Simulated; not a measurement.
This script for vertical energies of changing the electron count of C₃H₆BCl, SMILES ClC1BCC1 with the program's Python interface holds a mistake.

`c3h6bcl.py`
```python
import dft as az
from ase import Atoms


def energy_of(molecule, charge=0, unpaired=0):
    calc = (
        molecule.calculation()
        .basis(gaussian="def2-SVPD")
        .functional("b3lyp")
        .kpoints(2, 2, 2)
    )
    if charge:
        calc = calc.charge(charge)
    if unpaired:
        calc = calc.spin("collinear", total=unpaired)
    report = calc.run().report
    if report["published_state_doubts"]:
        print("  doubts:", report["published_state_doubts"])
    return report["free_energy_ev"]

atoms = Atoms(["Cl", "C", "B", "C", "C", "H", "H", "H", "H", "H", "H"], positions=[
    (-0.7039, 2.2703, 0.451),
    (-0.7869, 0.5284, 0.4397),
    (-0.7614, -0.0493, -1.0715),
    (0.7521, -0.6528, -0.5749),
    (0.5459, -0.0856, 0.7899),
    (-1.632, 0.1311, 1.0237),
    (-1.366, -0.033, -2.0299),
    (1.5709, -0.2179, -1.1449),
    (0.6708, -1.7577, -0.5277),
    (0.4489, -0.8605, 1.6148),
    (1.3269, 0.6699, 1.0504),
])
system = az.Crystal.molecule_from_ase(atoms)

parent = energy_of(system, 0, 0)
cation = energy_of(system, 1, 1)
print(f"E(N)   = {parent:.5f} eV")
print(f"E(N-1) = {cation:.5f} eV  (1 unpaired)")
print(f"vertical ionisation energy {cation - parent:.3f} eV")
anion = energy_of(system, -1, 1)
print(f"E(N+1) = {anion:.5f} eV  (1 unpaired)")
print(f"vertical electron affinity {parent - anion:.3f} eV" + ("" if anion < parent else " (unbound in this basis)"))
print(f"fundamental gap IP - EA = {cation + anion - 2 * parent:.3f} eV")
```

`python c3h6bcl.py` gives:
```text
Traceback (most recent call last):
  File "c3h6bcl.py", line 36, in <module>
    parent = energy_of(system, 0, 0)
  File "c3h6bcl.py", line 16, in energy_of
    report = calc.run().report
             ~~~~~~~~^^
  ...
dft.RefusalError: invalid value for `basis.gaussian`: such a run doesn't read kpoints; remove what it names
```
(Library frames cut from the traceback.)

Find the fault and give the corrected script.

The fault: a molecule in a Gaussian basis takes no k-points. Mended:

```diff
--- before
+++ after
@@ -9,3 +9,2 @@
         .functional("b3lyp")
-        .kpoints(2, 2, 2)
     )
```

The mended script runs so:

`python c3h6bcl.py` gives:
```text
E(N)   = -16400.14916 eV
E(N-1) = -16390.81073 eV  (1 unpaired)
vertical ionisation energy 9.338 eV
E(N+1) = -16400.15847 eV  (1 unpaired)
vertical electron affinity 0.009 eV
fundamental gap IP - EA = 9.329 eV
```

Notes:
- Total energies depend on the basis set; only differences at equal settings carry meaning.
- The geometry is a force-field or estimated start, not a minimum of this method, and the basis set is short of its limit. All parts are taken at fixed geometry, without zero-point energy. At an unrelaxed start these energies can be a whole eV from those at the minimum, and a small affinity can change sign.
- b3lyp holds the VWN-RPA fit, as in Gaussian; the form of ORCA and Turbomole is b3lyp5.
- The whole script took 38 s on 1 thread of Arm Neoverse V2, with other jobs on the host, peak memory 0.52 GiB.
